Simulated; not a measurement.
# SrTiTe2: what a guessed cell relaxes into, part 2 of 2

Where does this trial cell of SrTiTe2 go when cell and atoms are let free?

DFT PBE, scalar-relativistic, plane waves, PAW. The steps go on from the part before.

**4. Spin check on a coarse mesh**

Input file input.yaml:

```yaml
crystal:
  lattice:
    - [4.2484161248, 0.0, 0.0]
    - [-2.1242080624, 3.6792362899, 0.0]
    - [0.0, 0.0, 7.4601539786]
  atoms:
    - { symbol: Sr, position: [0.0, 0.0, 0.5] }
    - { symbol: Ti, position: [0.0, 0.0, 0.0], spin: 1.0 }
    - { symbol: Te, position: [0.3333333333, 0.6666666667, 0.7931310144] }
    - { symbol: Te, position: [0.6666666667, 0.3333333333, 0.2068689856] }
basis:
  ecutwfc: 420
kpoints:
  mp_grid: { grid: [6, 6, 4] }
hamiltonian:
  xc: pbe
scf:
  occupations: { method: gaussian, width: 0.1 }
  lower_state_search: "off"
output:
  forces: true
  stress: true
  eigenvalues: true
  populations: true
magnetization:
  spin_polarized: true
```

Run with:

```console
dft run input.yaml --threads 1 --pin off --max-ram 2048MiB --backend cpu --events-out ev --progress --plain --runs-dir out
```

What it wrote (excerpt; [...] marks lines left out):

```text
[...]
SCF converged after 15 iterations
Magnetization: 1.7816 μB (27.8908 up, 26.1092 down)
Absolute magnetization: 1.9331 μB (∫|ρ↑−ρ↓|, with the PAW one-centre terms)
Spin contamination: 0.0268 ħ² per cell (⟨S²⟩ above its minimum at these occupations)
Per-site moments (μB) at R_I (Å): [(0.03365360230400288, 1.355516155958387), (1.3703845295563515, 1.1953992833922082), (-0.023254194211315384, 1.1953992833922082), (-0.02325419421131543, 1.1953992833922085)]
Free energy (F): -20007.750416 eV
[...]
E sigma→0 (E₀):  -20007.732821 eV
Entropy (-TS):   -0.035189 eV (-8.797 meV/atom)
Fermi energy:    10.425374 eV
[...]
--- Forces (eV/Å), atoms counted from 1 ---
  atom   1  Sr    -0.00000000     0.00000000     0.00000000
  atom   2  Ti     0.00000000     0.00000000     0.00000000
  atom   3  Te     0.00000000    -0.00000000    -0.09056036
  atom   4  Te     0.00000000     0.00000000     0.09056036
[...]
--- Stress (GPa, compression-positive) ---
        1.959902       0.000000      -0.000000
        0.000000       1.959902       0.000000
        0.000000       0.000000       0.891113
  P = ⅓ Tr σ = 1.6036 GPa (16.036 kbar)
--- Band table (eV; the first three rows and the last of 48) ---
[...]
--- Löwdin populations: 4 sites ---
  site symbol       q [e]    m [muB]
     0     Sr      8.4922     0.0240
     1     Ti     11.5105     1.7525
     2     Te     16.7345    -0.0578
     3     Te     16.7345    -0.0578
  spilling = 0.009785 (of n_electrons = 54.000000)
```

Wall time 16 s (1 thread of Arm Neoverse V2, shared host); peak memory 0.46 GiB.

Site by site:

| atom | moment in the atom's sphere (μB) | Löwdin electrons |
| --- | --- | --- |
| Sr1 | 0.03 | 8.49 |
| Ti2 | 1.37 | 11.51 |
| Te3 | -0.02 | 16.73 |
| Te4 | -0.02 | 16.73 |

The Löwdin counts miss 0.53 of the 54 electrons, which the atomic orbitals do not span, so they are no charges.

The same cell is solved with trial moments on Ti. The largest site moment that stays is 1.37 μB and the cell's total 1.78 μB. The workflow keeps spin only above 0.25 μB on a site, so spin is kept from here on.

**5. Final relaxation**

The end of the coarse run is made exact in the group found at a tolerance of 0.06 Å and reduced to its primitive cell.

Input file input.yaml:

```yaml
crystal:
  lattice:
    - [4.2484161248, 0.0, 0.0]
    - [-2.1242080624, 3.6792362899, 0.0]
    - [0.0, 0.0, 7.4601539786]
  atoms:
    - { symbol: Sr, position: [0.0, 0.0, 0.5] }
    - { symbol: Ti, position: [0.0, 0.0, 0.0], spin: 1.51 }
    - { symbol: Te, position: [0.3333333333, 0.6666666667, 0.7931310144] }
    - { symbol: Te, position: [0.6666666667, 0.3333333333, 0.2068689856] }
basis:
  ecutwfc: 420
kpoints:
  mp_grid: { grid: [12, 12, 6] }
hamiltonian:
  xc: pbe
scf:
  occupations: { method: gaussian, width: 0.1 }
output:
  forces: true
  stress: true
  eigenvalues: true
  populations: true
  write_density: true
  write_potential: true
  elf: true
  volumetric_format: npy
magnetization:
  spin_polarized: true
relax:
  adjacent_minimum: "off"
  f_tol: 0.01
  max_steps: 80
  cell: { stress_tol: 0.05 }
```

Run with:

```console
dft run input.yaml --threads 1 --pin off --max-ram 2048MiB --backend cpu --events-out ev --progress --plain --runs-dir out
```

What it wrote:

```text
Warning: RAYON_NUM_THREADS=1 ignored (pool sized by the plan → 1); use --threads N
[... 10 set-up lines as earlier in the session ...]
Crystal: 4 atoms, lattice volume = 116.609 Å³
Basis set: ecut = 420 eV, 2275 PW (Γ), exchange–correlation on 60×60×100 points (8 copies of the dense FFT grid, shifted against one another)
Bands: 34, of which v1, the nominal top of the filled ones, is band 27 counted from 1 (26 counted from 0)
[... 1 set-up line as earlier in the session ...]
Space group: P-3m1 (ITA 164), of the structure as read, at distance tolerance 4.9e-5 Å
Magnetic group: BNS 164.85 (UNI 1315), of the structure as read, at distance tolerance 4.9e-5 Å
k-points: 100 of 864
[... 7 set-up lines as earlier in the session ...]
Initial density: superposition of atomic densities (chi_scale 0.1, normalization cell, long waves kept (reshape's long-wave potential 0.10 eV rms))
Starting moments: Σ|m| = 1.51 μB on 1 of 4 sites
[... 2 set-up lines as earlier in the session ...]
SCF iter   1: F=—  HF=-20009.388868 eV  |F-HF|=—  |Δ(HF+E_count)|=         —  Δρ=2.42e-2 (↑2.42e-2 ↓1.98e-2)  dr2=1.03e1  dr2_m=9.03e-2  M=1.127 μB ∫|m|=1.344 μB  β_m=0.30  ethr=3.10e-3  ⟨swp⟩=8.2  Hψ=35898  notcnv=0
Mixer restart at iter 1: flushing history
preconditioner: auto → Kerker (q_TF=auto, 2.400 Å⁻¹)  [metal: Δε(μ)=0.002 eV  Ē_g=6.093 eV  σ=0.100 eV  W_gap=0.01  n_scr=34 (ndim 8)  ℏωp=14.6 eV  f_vac=0.000  D(μ)=3.81/eV (n_scr^D=34)]
spin=Collinear: Kerker preconditioning applied to the charge; magnetization (m = ρ↑ − ρ↓) channel mixes plain (no charge-response kernel on spin).
SCF iter   2: F=—  HF=-20008.552899 eV  |F-HF|=—  |Δ(HF+E_count)|=   8.36e-1  Δρ=1.64e-2 (↑1.64e-2 ↓1.48e-2)  dr2=5.47e0  dr2_m=3.59e-2  M=1.190 μB ∫|m|=1.373 μB  β_m=0.64  ethr=3.10e-3  ⟨swp⟩=2.8  Hψ=9735  notcnv=0  defer=224
SCF iter   3: F=—  HF=-20007.736777 eV  |F-HF|=—  |Δ(HF+E_count)|=   8.16e-1  Δρ=4.91e-3 (↑4.91e-3 ↓3.44e-3)  dr2=1.83e-1  dr2_m=3.23e-3  M=1.395 μB ∫|m|=1.498 μB  β_m=0.78  ethr=3.10e-3  ⟨swp⟩=4.1  Hψ=12331  notcnv=0  defer=226
SCF iter   4: F=—  HF=-20007.753028 eV  |F-HF|=—  |Δ(HF+E_count)|=         —  Δρ=8.11e-3 (↑8.11e-3 ↓5.19e-3)  dr2=5.69e-2  dr2_m=4.27e-2  M=1.810 μB ∫|m|=1.912 μB  β_m=0.78  ethr=3.39e-4  ⟨swp⟩=3.0  Hψ=11023  notcnv=0  defer=239
Mixer restart at iter 4: flushing history
SCF iter   5: F=—  HF=-20007.742529 eV  |F-HF|=—  |Δ(HF+E_count)|=   1.05e-2  Δρ=2.05e-3 (↑1.72e-3 ↓2.05e-3)  dr2=1.17e-2  dr2_m=1.79e-3  M=1.836 μB ∫|m|=1.956 μB  β_m=0.88  ethr=1.05e-4  ⟨swp⟩=2.1  Hψ=11029  notcnv=0  defer=240
SCF iter   6: F=—  HF=-20007.746883 eV  |F-HF|=—  |Δ(HF+E_count)|=   4.35e-3  Δρ=1.18e-3 (↑1.18e-3 ↓6.51e-4)  dr2=3.37e-3  dr2_m=4.91e-4  M=1.869 μB ∫|m|=2.006 μB  β_m=0.88  ethr=2.17e-5  ⟨swp⟩=2.0  Hψ=13407  notcnv=0  defer=240
SCF iter   7: F=—  HF=-20007.747176 eV  |F-HF|=—  |Δ(HF+E_count)|=   2.93e-4  Δρ=5.29e-4 (↑5.29e-4 ↓2.49e-4)  dr2=7.62e-4  dr2_m=8.06e-5  M=1.869 μB ∫|m|=2.014 μB  β_m=0.94  ethr=6.25e-6  ⟨swp⟩=2.0  Hψ=12805  notcnv=0  defer=242
SCF iter   8: F=—  HF=-20007.747371 eV  |F-HF|=—  |Δ(HF+E_count)|=   1.95e-4  Δρ=2.40e-4 (↑2.40e-4 ↓8.46e-5)  dr2=1.73e-4  dr2_m=1.49e-5  M=1.877 μB ∫|m|=2.024 μB  β_m=0.97  ethr=1.41e-6  ⟨swp⟩=2.0  Hψ=9920  notcnv=0  defer=242
SCF iter   9: F=—  HF=-20007.747412 eV  |F-HF|=—  |Δ(HF+E_count)|=   4.07e-5  Δρ=1.02e-4 (↑1.02e-4 ↓3.57e-5)  dr2=4.57e-5  dr2_m=2.10e-6  M=1.878 μB ∫|m|=2.025 μB  β_m=0.99  ethr=3.21e-7  ⟨swp⟩=2.0  Hψ=8194  notcnv=0  defer=243
SCF iter  10: F=—  HF=-20007.747415 eV  |F-HF|=—  |Δ(HF+E_count)|=   2.67e-6  Δρ=1.73e-5 (↑1.73e-5 ↓1.69e-5)  dr2=2.33e-6  dr2_m=4.37e-8  M=1.877 μB ∫|m|=2.024 μB  β_m=0.92  ethr=8.46e-8  ⟨swp⟩=3.0  Hψ=12571  notcnv=0  defer=244
SCF iter  11: F=—  HF=-20007.747415 eV  |F-HF|=—  |Δ(HF+E_count)|=   3.04e-7  Δρ=1.56e-5 (↑1.56e-5 ↓7.24e-6)  dr2=5.76e-7  dr2_m=6.87e-8  M=1.877 μB ∫|m|=2.024 μB  β_m=0.96  ethr=4.32e-9  ⟨swp⟩=2.0  Hψ=11998  notcnv=0  defer=244
SCF iter  12: F=—  HF=-20007.747415 eV  |F-HF|=—  |Δ(HF+E_count)|=   1.37e-7  Δρ=5.48e-6 (↑5.48e-6 ↓2.04e-6)  dr2=8.37e-8  dr2_m=7.60e-9  M=1.877 μB ∫|m|=2.024 μB  β_m=0.98  ethr=1.07e-9  ⟨swp⟩=2.1  Hψ=9945  notcnv=0  defer=244
SCF iter  13: F=—  HF=-20007.747415 eV  |F-HF|=—  |Δ(HF+E_count)|=   2.21e-8  Δρ=1.78e-6 (↑1.78e-6 ↓6.68e-7)  dr2=1.00e-8  dr2_m=6.52e-10  M=1.877 μB ∫|m|=2.024 μB  β_m=0.99  ethr=1.55e-10  ⟨swp⟩=2.0  Hψ=8192  notcnv=0  defer=244
SCF iter  14: F=-20007.747415 eV  HF=-20007.747415 eV  |F-HF|=2.55e-10  |Δ(HF+E_count)|=   2.40e-9  Δρ=4.06e-7 (↑4.06e-7 ↓2.57e-7)  dr2=4.75e-10  dr2_m=2.17e-11  M=1.877 μB ∫|m|=2.024 μB  ethr=1.85e-11  ⟨swp⟩=14.7  Hψ=48372  notcnv=0
SCF 1 converged in 14 iterations: F = -20007.747415 eV  dr2 = 4.75e-10
relax step   1: F+E_penalty+E_count = -20007.74741516 eV  Δ(F+E_penalty+E_count) = +0.000e0 eV  max|allowed force component| = 1.010e-1 eV/Å  Δτ_max = 0.0000 Å  P = +1.768 GPa  Ω = 116.609 Å³  (14 SCF iters, dr2 threshold 1.00e-7 eV, accepted)
[... 19 lines left out ...]
relax step   2: F+E_penalty+E_count = -20007.78263117 eV  Δ(F+E_penalty+E_count) = -3.522e-2 eV  max|allowed force component| = 5.014e-2 eV/Å  Δτ_max = 0.0137 Å  P = -0.419 GPa  Ω = 122.610 Å³  energy of the carried Pulay correction = -6.395e-4 eV  (10 SCF iters, dr2 threshold 4.00e-7 eV, accepted)
[... 14 lines left out ...]
relax step   3: F+E_penalty+E_count = -20007.78550028 eV  Δ(F+E_penalty+E_count) = -2.869e-3 eV  max|allowed force component| = 1.892e-2 eV/Å  Δτ_max = 0.0116 Å  P = -0.082 GPa  Ω = 121.832 Å³  energy of the carried Pulay correction = -5.584e-4 eV  (8 SCF iters, dr2 threshold 4.00e-7 eV, accepted)
[... 13 lines left out ...]
relax step   4: F+E_penalty+E_count = -20007.78564800 eV  Δ(F+E_penalty+E_count) = -1.477e-4 eV  max|allowed force component| = 1.191e-2 eV/Å  Δτ_max = 0.0049 Å  P = +0.036 GPa  Ω = 121.511 Å³  energy of the carried Pulay correction = -5.248e-4 eV  (7 SCF iters, dr2 threshold 5.25e-8 eV, accepted)
[... 12 lines left out ...]
relax step   5: F+E_penalty+E_count = -20007.78567401 eV  Δ(F+E_penalty+E_count) = -2.601e-5 eV  max|allowed force component| = 7.140e-5 eV/Å  Δτ_max = 0.0019 Å  P = -0.000 GPa  Ω = 121.615 Å³  energy of the carried Pulay correction = -5.357e-4 eV  (7 SCF iters, dr2 threshold 8.86e-9 eV, accepted)
[... 14 lines left out ...]
relax step   6: F+E_penalty+E_count = -20007.78618678 eV  Δ(F+E_penalty+E_count) = -5.128e-4 eV  max|allowed force component| = 2.363e-5 eV/Å  Δτ_max = 0.0000 Å  P = -0.001 GPa  Ω = 121.615 Å³  stress off target by 1.14e-3 GPa  SCF on the basis re-selected at this cell (its energy is not comparable with the rows above)  (8 SCF iters)
basis re-selected at this cell: Δ(F+E_penalty+E_count) = -5.128e-4 eV, ΔP = -0.001 GPa vs the last step (what re-selecting the basis moved, of the pressure what is left beyond the Pulay correction that the steps carried, after the strain that the cell walked since its last selection, with what the two solves' SCF thresholds leave and, on support functions, any second-order correction that the steps lacked; it is no measure of the basis error at this ecutwfc). This SCF's stress stands 1.14e-3 GPa from its target on what of the cell is left free (relax.cell.stress_tol is 5.00e-2 GPa) and its largest allowed force component is 2.36e-5 eV/Å (relax.f_tol is 1.00e-2 eV/Å): within both
SCF converged after 8 iterations
Magnetization: 1.9670 μB (27.9835 up, 26.0165 down)
Absolute magnetization: 2.1464 μB (∫|ρ↑−ρ↓|, with the PAW one-centre terms)
Spin contamination: 0.0215 ħ² per cell (⟨S²⟩ above its minimum at these occupations)
Per-site moments (μB) at R_I (Å): [(0.04455318692803703, 1.368197532573338), (1.515907294240246, 1.2159053600723448), (-0.0298138581237469, 1.2159053600723448), (-0.02981385812374683, 1.2159053600723453)]
Free energy (F): -20007.786187 eV
Harris-Foulkes:  -20007.786187 eV  (|F-HF|=3.64e-12)
Internal energy: -20007.747419 eV  (E = F + TS)
E sigma→0 (E₀):  -20007.766803 eV
Entropy (-TS):   -0.038768 eV (-9.692 meV/atom)
Fermi energy:    9.842808 eV
--- Per-component energies (eV) ---
  E_band       = -794.888665
  E_kinetic    = 879.244433
  E_local      = -4514.519353  (includes V_loc(G=0)·N_el)
  E_nonlocal   = -405.791584
  E_hartree    = 2357.656613
  E_xc         = -519.619364
  E_vxc        = -492.742186  (∫ρ·V_xc dr)
  E_paw        = -13070.193898  (= ΣΔE_a)
  E_vpaw       = -976.392989  (= ΣTr[D̂ρ^β])
  E_aug_tail   = -0.000221  (compensation charges beyond the density's cutoff)
  E_ewald      = -4734.524045
  E_smearing   = -0.038768  (= −TS)
  E_closure    = -0.000000  (closes the sum)
  Σ components = -20007.786187   (vs F -20007.786187, Δ=0.00e0)
--- Forces (eV/Å), atoms counted from 1 ---
  atom   1  Sr     0.00000000    -0.00000000     0.00000000
  atom   2  Ti    -0.00000000     0.00000000     0.00000000
  atom   3  Te     0.00000000    -0.00000000    -0.00002363
  atom   4  Te    -0.00000000     0.00000000     0.00002363
  max |Σ_I F_I| component: 6.78e-21 eV/Å
--- Stress (GPa, compression-positive) ---
       -0.001139      -0.000000       0.000000
        0.000000      -0.001139      -0.000000
        0.000000      -0.000000      -0.000886
  P = ⅓ Tr σ = -0.0011 GPa (-0.011 kbar)
--- Band table (eV; the first three rows and the last of 200) ---
  k-point 0 ↑: bands = ["-48.0276", "-27.2481", "-27.2481", "-27.2478", "-27.2478", "-27.2388", "-27.2386", "-27.2351", "-27.2351", "-27.2348", "-27.2348", "-26.3639", "-24.3353", "-24.3353", "-24.2948", "-8.4481", "-8.3777", "-8.3777", "-2.5282", "-1.4067", "4.5439", "6.7220", "6.7220", "8.3847", "8.4498", "8.4498", "8.9032", "9.3830", "9.3830", "10.7860", "10.7860", "11.1973", "12.0838", "12.8679"]
[... 3 lines left out ...]
--- Relaxed structure (5 steps of the walk, 5 accepted, 1 SCFs on fresh bases) ---
  F+E_penalty+E_count = -20007.78618678 eV   max|allowed force component| = 2.363e-5 eV/Å   (the final SCF, on the basis selected at the relaxed cell)
  cell:  # Å, volume = 121.6149 Å³
    - [4.361809048202934, 0.0, 0.0]
    - [-2.180904524101467, 3.777437442200564, -1.315027924417059e-32]
    - [0.0, -2.666398684207462e-32, 7.381127683116746]
  atoms:
    - { symbol: Sr, position: [-4.470686828089873e-35, -6.291052165922324e-35, 0.5000000000000001] }
    - { symbol: Ti, position: [-7.723528430792451e-35, -1.607864795169079e-34, 8.719944727111141e-20] }
    - { symbol: Te, position: [0.3333333333333333, 0.6666666666666667, 0.7924515979404264] }
    - { symbol: Te, position: [0.6666666666666667, 0.3333333333333333, 0.20754840205957392] }
--- Löwdin populations: 4 sites ---
  site symbol       q [e]    m [muB]
     0     Sr      8.4886     0.0200
     1     Ti     11.4791     1.9334
     2     Te     16.7725    -0.0686
     3     Te     16.7725    -0.0686
  spilling = 0.009024 (of n_electrons = 54.000000)
```

Run time: 5 min. Hardware: 1 thread of Arm Neoverse V2, shared host; peak memory 0.87 GiB.

Step by step:

```
step  energy from step 1 (eV/cell)  largest force component (eV/Å)  pressure (GPa)  volume (Å³)
   1                        0.0000                          0.1010            1.77       116.61
   2                       -0.0352                          0.0501           -0.42       122.61
   3                       -0.0381                          0.0189           -0.08       121.83
   4                       -0.0382                          0.0119            0.04       121.51
   5                       -0.0383                          0.0001            0.00       121.61
   6                       -0.0388                          0.0000            0.00       121.61
```

Step 1 is the start. Step 6 repeats the geometry before it on a plane-wave basis chosen anew for that cell, so its energy need not be comparable with the rows above.

|  | before | after | change |
| --- | --- | --- | --- |
| a (Å) | 4.248 | 4.362 | +2.7 % |
| b (Å) | 4.248 | 4.362 | +2.7 % |
| c (Å) | 7.460 | 7.381 | -1.1 % |
| volume (Å³/atom) | 29.15 | 30.40 | +4.3 % |
| shortest distance (Å) | 2.898 | 2.948 | +1.7 % |
| space group (0.01 Å) | P-3m1 | P-3m1 | same |

The run keeps the 12 symmetry operations of the start, so it could not have lowered the symmetry.

Per atom:

| atom | moment in the atom's sphere (μB) | Löwdin electrons |
| --- | --- | --- |
| Sr1 | 0.04 | 8.49 |
| Ti2 | 1.52 | 11.48 |
| Te3 | -0.03 | 16.77 |
| Te4 | -0.03 | 16.77 |

The Löwdin counts miss 0.49 of the 54 electrons, which the atomic orbitals do not span, so they are no charges.

Density in a lattice plane of the grid's cell (edges 4.36 and 7.38 Å, at 1.000 of the third edge), which holds Sr and Ti.

Values in e/Å³, 12 rows by 8 columns:
```
 3.51  0.99  0.17  0.14  0.15  0.14  0.17  0.99
 0.16  0.13  0.15  0.22  0.26  0.22  0.15  0.13
 0.07  0.08  0.12  0.21  0.25  0.20  0.12  0.08
 0.21  0.14  0.09  0.12  0.14  0.12  0.09  0.14
 2.22  1.25  0.19  0.06  0.06  0.06  0.19  1.25
 1.26  2.45  0.39  0.05  0.04  0.05  0.39  2.45
 2.22  1.25  0.19  0.06  0.06  0.06  0.19  1.25
 0.21  0.14  0.09  0.12  0.14  0.12  0.09  0.14
 0.07  0.08  0.12  0.20  0.25  0.21  0.12  0.08
 0.16  0.13  0.15  0.22  0.26  0.22  0.15  0.13
 3.51  0.99  0.17  0.14  0.15  0.14  0.17  0.99
10.27  4.61  0.25  0.10  0.09  0.10  0.25  4.61
```
Columns run along the first of these edges and rows up along the second, over one cell in 8 and 12 even steps from the bottom left corner. Atoms in the plane (fractional): Sr at (1.00, 0.50), Ti at (1.00, 0.00).

ELF in the same plane.

Values, 12 rows by 8 columns:
```
0.70 0.40 0.13 0.43 0.48 0.43 0.13 0.40
0.18 0.17 0.46 0.67 0.63 0.67 0.47 0.17
0.14 0.21 0.50 0.67 0.65 0.67 0.50 0.21
0.25 0.12 0.14 0.54 0.65 0.54 0.14 0.12
0.82 0.83 0.23 0.12 0.33 0.12 0.23 0.83
0.00 0.78 0.55 0.04 0.09 0.04 0.55 0.78
0.82 0.83 0.23 0.12 0.33 0.12 0.23 0.83
0.25 0.12 0.14 0.54 0.65 0.54 0.14 0.12
0.14 0.21 0.50 0.67 0.65 0.67 0.50 0.21
0.18 0.17 0.47 0.67 0.63 0.67 0.46 0.17
0.70 0.40 0.13 0.43 0.48 0.43 0.13 0.40
0.00 0.64 0.14 0.15 0.16 0.15 0.14 0.64
```
Columns run along the first of these edges and rows up along the second, over one cell in 8 and 12 even steps from the bottom left corner. Atoms in the plane (fractional): Sr at (1.00, 0.50), Ti at (1.00, 0.00).

Both are smooth fields of the valence electrons: close to the nuclei they are not physical.

Spin density (up less down) in a lattice plane of the grid's cell (edges 4.36 and 7.38 Å, at 1.000 of the third edge), which holds Sr and Ti.

Values in e/Å³, 12 rows by 8 columns:
```
 0.61  0.15  0.04  0.01  0.00  0.01  0.04  0.15
 0.09  0.05  0.02  0.00  0.00  0.00  0.02  0.05
 0.03  0.02  0.01  0.00 -0.01  0.00  0.01  0.02
 0.01  0.01  0.00  0.00  0.00  0.00  0.00  0.01
 0.01  0.00  0.00  0.00  0.00  0.00  0.00  0.00
 0.00  0.00  0.00  0.00  0.00  0.00  0.00  0.00
 0.01  0.00  0.00  0.00  0.00  0.00  0.00  0.00
 0.01  0.01  0.00  0.00  0.00  0.00  0.00  0.01
 0.03  0.02  0.01  0.00 -0.01  0.00  0.01  0.02
 0.09  0.05  0.02  0.00  0.00  0.00  0.02  0.05
 0.61  0.15  0.04  0.01  0.00  0.01  0.04  0.15
 1.33  0.54  0.08  0.02  0.01  0.02  0.08  0.54
```
Columns run along the first of these edges and rows up along the second, over one cell in 8 and 12 even steps from the bottom left corner. Atoms in the plane (fractional): Sr at (1.00, 0.50), Ti at (1.00, 0.00).

Maxima of ELF outside the ion cores: 0.78 beside Te, off the lines to its neighbours, 1.5 Å from Te; 0.75 on the Te–Ti line, 1.4 Å from Te.

**6. What came out**

The summary covers parts 1 to 2. Changes of volume or cell count from the first structure of part 1.

| quantity | value |
| --- | --- |
| symmetry at the end (tolerance 0.05 Å) | space group P-3m1 (No. 164) |
| conventional cell | a = 4.362 Å, b = 4.362 Å, c = 7.381 Å, α = 90.00°, β = 90.00°, γ = 120.00° |
| volume | 30.40 Å³/atom |
| energy over the elements | -0.99 eV/atom |
| gap on the mesh | none (metal) |
| total moment | 1.97 μB/cell |

What this shows: The space group P-3m1 (No. 164) is kept, and the volume per atom grows by 61.5 % from the first guess. A negative formation energy is needed for stability but isn't enough; other structures and compounds were not set against it here. No finished test with a distortion of lower symmetry is shown, so the end may be a saddle point. Spin-orbit coupling is left out for Te. Other magnetic orders were not searched.
